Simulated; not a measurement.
# CSe2: vertical energies of changing the electron count in Python

What does it cost to change the electron count of CSe2? A script is to give vertical energies of changing the electron count; the system is CSe2.

Computed with an electronic-structure code through its Python package. Level of theory: PBE+D4/def2-SVPD.

## (1) The structure

Bond lengths: Se1–C2 1.950 Å, C2–Se3 1.953 Å. Angles: Se1–C2–Se3 179.1°.

No structure file is read: the coordinates are typed or built in the script.

## (2) The script

run_ip.py

```python
"""Vertical ionisation energy and electron affinity of CSe2."""

import dft


def total_energy(molecule, charge=0, unpaired=0):
    calc = (
        molecule.calculation()
        .basis(gaussian="def2-SVPD")
        .functional("pbe", dispersion="d4")
    )
    if charge:
        calc = calc.charge(charge)
    if unpaired:
        calc = calc.spin("collinear", total=unpaired)
    return calc.run().report["free_energy_ev"]


def main() -> None:
    system = (
        dft.Crystal.molecule()
        .atom("Se", (-1.949, 0.084, 0.0))
        .atom("C", (-0.0007, 0.01, 0.0))
        .atom("Se", (1.9497, -0.094, 0.0))
    )

    # delta-SCF style differences, no relaxation
    parent = total_energy(system, 0, 0)
    cation = total_energy(system, 1, 1)
    print(f"E(N)   = {parent:.5f} eV")
    print(f"E(N-1) = {cation:.5f} eV  (1 unpaired)")
    print(f"vertical ionisation energy {cation - parent:.3f} eV")
    anion = total_energy(system, -1, 1)
    print(f"E(N+1) = {anion:.5f} eV  (1 unpaired)")
    print(f"vertical electron affinity {parent - anion:.3f} eV" + ("" if anion < parent else " (unbound in this basis)"))
    print(f"fundamental gap IP - EA = {cation + anion - 2 * parent:.3f} eV")


if __name__ == "__main__":
    main()
```

## (3) The calls as engine input

The package turns the script's settings into the engine's input (first run):

```yaml
crystal:
  periodic: [false, false, false]
  atoms:
    - { symbol: Se, position_ang: [-1.949, 0.084, 0.0] }
    - { symbol: C, position_ang: [-0.0007, 0.01, 0.0] }
    - { symbol: Se, position_ang: [1.9497, -0.094, 0.0] }
basis:
  gaussian:
    orbitals: def2-SVPD
hamiltonian:
  xc: pbe
  dispersion: d4
```

## (4) Running it

Launch:

```bash
$ python run_ip.py
```

Standard output:

```text
E(N)   = -131697.03606 eV
E(N-1) = -131687.71440 eV  (1 unpaired)
vertical ionisation energy 9.322 eV
E(N+1) = -131698.39192 eV  (1 unpaired)
vertical electron affinity 1.356 eV
fundamental gap IP - EA = 7.966 eV
```

It took 73 s on 1 thread of Intel Xeon Platinum 8488C (Sapphire Rapids), shared host; peak memory 0.31 GiB.

## (5) Inputs of later runs

The engine's inputs for the other runs:

Run 2, against run 1:

```diff
@@ -12,0 +13,4 @@
+magnetization:
+  spin_polarized: true
+  initial_magnetization: 1.0
+total_charge: 1.0
```

Run 3, against run 1:

```diff
@@ -12,0 +13,4 @@
+magnetization:
+  spin_polarized: true
+  initial_magnetization: 1.0
+total_charge: -1.0
```

Lines on the test bed's own set-up are left out of the output.

## (6) The engine's runs

One row for each of the 3 runs:

```
run           system  unpaired or total moment   energy (eV)  <S²>  SCF cycles  CPU time (s)
  1             CSe2                   not set  -131697.0361  0.00          17           1.7
  2  CSe2, charge +1                         1  -131687.7144  0.80         173            45
  3  CSe2, charge -1                         1  -131698.3919  0.76         107            25
```

Totals carry meaning only in balanced differences at one level of theory.

## (7) Outcome

```
                  quantity     value
vertical ionisation energy  9.322 eV
vertical electron affinity  1.356 eV
             runs compared         3
```

In words: The ionisation energy is a difference of two total energies at the neutral geometry. The anion lies below the neutral molecule at this geometry. At this unrelaxed geometry removing an electron costs 9.32 eV and adding one releases 1.36 eV. Caveats:
- The geometry is a force-field or estimated start, not a minimum of this method, and the basis set is short of its limit. All parts are taken at fixed geometry, without zero-point energy. At an unrelaxed start these energies can be a whole eV from those at the minimum, and a small affinity can change sign.
